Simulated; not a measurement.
# Si47As (Silicon): the cost of one run

Computed with an electronic-structure code (DFT, PBE, plane-wave PAW, default files, scalar-relativistic, as far as a step names no other, unless a step's input says otherwise).

1 further run of the same task is left out (for a known fault of the program).

## 1. Starting point

Symmetry: Pm, No. 6, monoclinic system. The conventional cell has a = 7.332 Å, b = 8.304 Å, c = 8.812 Å, α = 90.00°, β = 106.10°, γ = 90.00°. Around As (site symmetry m) lie 12 Si at 2.44 to 2.51 Å. Si (site symmetry m) is surrounded by 12 Si at 2.44 to 2.51 Å. Si (site symmetry m) is surrounded by 11 Si at 2.44 to 2.51 Å and 1 As at 2.44 Å. Only part of the 36 independent sites is listed.

Structure file:

```
CELL_PARAMETERS angstrom
7.33200 0.00000 0.00000
-4.88800 8.46626 0.00000
0.00000 0.00000 8.30400
ATOMIC_POSITIONS crystal
As 0.11111 0.16667 0.12500
Si 0.11111 0.16667 0.62500
Si 0.11111 0.41667 0.12500
Si 0.11111 0.41667 0.62500
Si 0.11111 0.66667 0.12500
Si 0.11111 0.66667 0.62500
Si 0.11111 0.91667 0.12500
Si 0.11111 0.91667 0.62500
Si 0.44444 0.16667 0.12500
Si 0.44444 0.16667 0.62500
Si 0.44444 0.41667 0.12500
Si 0.44444 0.41667 0.62500
Si 0.44444 0.66667 0.12500
Si 0.44444 0.66667 0.62500
Si 0.44444 0.91667 0.12500
Si 0.44444 0.91667 0.62500
Si 0.77778 0.16667 0.12500
Si 0.77778 0.16667 0.62500
Si 0.77778 0.41667 0.12500
Si 0.77778 0.41667 0.62500
Si 0.77778 0.66667 0.12500
Si 0.77778 0.66667 0.62500
Si 0.77778 0.91667 0.12500
Si 0.77778 0.91667 0.62500
Si 0.22222 0.08333 0.37500
Si 0.22222 0.08333 0.87500
Si 0.22222 0.33333 0.37500
Si 0.22222 0.33333 0.87500
Si 0.22222 0.58333 0.37500
Si 0.22222 0.58333 0.87500
Si 0.22222 0.83333 0.37500
Si 0.22222 0.83333 0.87500
Si 0.55556 0.08333 0.37500
Si 0.55556 0.08333 0.87500
Si 0.55556 0.33333 0.37500
Si 0.55556 0.33333 0.87500
Si 0.55556 0.58333 0.37500
Si 0.55556 0.58333 0.87500
Si 0.55556 0.83333 0.37500
Si 0.55556 0.83333 0.87500
Si 0.88889 0.08333 0.37500
Si 0.88889 0.08333 0.87500
Si 0.88889 0.33333 0.37500
Si 0.88889 0.33333 0.87500
Si 0.88889 0.58333 0.37500
Si 0.88889 0.58333 0.87500
Si 0.88889 0.83333 0.37500
Si 0.88889 0.83333 0.87500
```

Atom 1 of the input is the impurity.

## 2. First run, atoms as given

Input file input.yaml:

```yaml
crystal:
  lattice:
    - [7.332, 0.0, 0.0]
    - [-4.888, 8.4662643472, 0.0]
    - [0.0, 0.0, 8.304]
  atoms:
    - { symbol: As, position: [0.1111111111, 0.1666666667, 0.125] }
    - { symbol: Si, position: [0.1111111111, 0.1666666667, 0.625] }
    - { symbol: Si, position: [0.1111111111, 0.4166666667, 0.125] }
    - { symbol: Si, position: [0.1111111111, 0.4166666667, 0.625] }
    - { symbol: Si, position: [0.1111111111, 0.6666666667, 0.125] }
    - { symbol: Si, position: [0.1111111111, 0.6666666667, 0.625] }
    - { symbol: Si, position: [0.1111111111, 0.9166666667, 0.125] }
    - { symbol: Si, position: [0.1111111111, 0.9166666667, 0.625] }
    - { symbol: Si, position: [0.4444444444, 0.1666666667, 0.125] }
    - { symbol: Si, position: [0.4444444444, 0.1666666667, 0.625] }
    - { symbol: Si, position: [0.4444444444, 0.4166666667, 0.125] }
    - { symbol: Si, position: [0.4444444444, 0.4166666667, 0.625] }
    - { symbol: Si, position: [0.4444444444, 0.6666666667, 0.125] }
    - { symbol: Si, position: [0.4444444444, 0.6666666667, 0.625] }
    - { symbol: Si, position: [0.4444444444, 0.9166666667, 0.125] }
    - { symbol: Si, position: [0.4444444444, 0.9166666667, 0.625] }
    - { symbol: Si, position: [0.7777777778, 0.1666666667, 0.125] }
    - { symbol: Si, position: [0.7777777778, 0.1666666667, 0.625] }
    - { symbol: Si, position: [0.7777777778, 0.4166666667, 0.125] }
    - { symbol: Si, position: [0.7777777778, 0.4166666667, 0.625] }
    - { symbol: Si, position: [0.7777777778, 0.6666666667, 0.125] }
    - { symbol: Si, position: [0.7777777778, 0.6666666667, 0.625] }
    - { symbol: Si, position: [0.7777777778, 0.9166666667, 0.125] }
    - { symbol: Si, position: [0.7777777778, 0.9166666667, 0.625] }
    - { symbol: Si, position: [0.2222222222, 0.0833333333, 0.375] }
    - { symbol: Si, position: [0.2222222222, 0.0833333333, 0.875] }
    - { symbol: Si, position: [0.2222222222, 0.3333333333, 0.375] }
    - { symbol: Si, position: [0.2222222222, 0.3333333333, 0.875] }
    - { symbol: Si, position: [0.2222222222, 0.5833333333, 0.375] }
    - { symbol: Si, position: [0.2222222222, 0.5833333333, 0.875] }
    - { symbol: Si, position: [0.2222222222, 0.8333333333, 0.375] }
    - { symbol: Si, position: [0.2222222222, 0.8333333333, 0.875] }
    - { symbol: Si, position: [0.5555555556, 0.0833333333, 0.375] }
    - { symbol: Si, position: [0.5555555556, 0.0833333333, 0.875] }
    - { symbol: Si, position: [0.5555555556, 0.3333333333, 0.375] }
    - { symbol: Si, position: [0.5555555556, 0.3333333333, 0.875] }
    - { symbol: Si, position: [0.5555555556, 0.5833333333, 0.375] }
    - { symbol: Si, position: [0.5555555556, 0.5833333333, 0.875] }
    - { symbol: Si, position: [0.5555555556, 0.8333333333, 0.375] }
    - { symbol: Si, position: [0.5555555556, 0.8333333333, 0.875] }
    - { symbol: Si, position: [0.8888888889, 0.0833333333, 0.375] }
    - { symbol: Si, position: [0.8888888889, 0.0833333333, 0.875] }
    - { symbol: Si, position: [0.8888888889, 0.3333333333, 0.375] }
    - { symbol: Si, position: [0.8888888889, 0.3333333333, 0.875] }
    - { symbol: Si, position: [0.8888888889, 0.5833333333, 0.375] }
    - { symbol: Si, position: [0.8888888889, 0.5833333333, 0.875] }
    - { symbol: Si, position: [0.8888888889, 0.8333333333, 0.375] }
    - { symbol: Si, position: [0.8888888889, 0.8333333333, 0.875] }
total_charge: 1
kpoints:
  mp_grid: { grid: [3, 2, 2] }
scf:
  occupations: { method: fermi_dirac, width: 0.01 }
hamiltonian:
  xc: pbe
  pseudopotentials: { kind: paw }
output:
  forces: true
  stress: true
  populations: true
  efg: { quadrupole_moments_barn: { As: 0.311 }, contact_densities: true }
```

The run is started by

```console
$ dft run input.yaml --threads 1 --pin off --max-ram 3072MiB --backend cpu --events-out ev --progress --plain --runs-dir out
```

Q: Estimate wall time and peak memory on 1 thread of Arm Neoverse V2, shared host.

About 97 s, with a peak of 1 GiB.
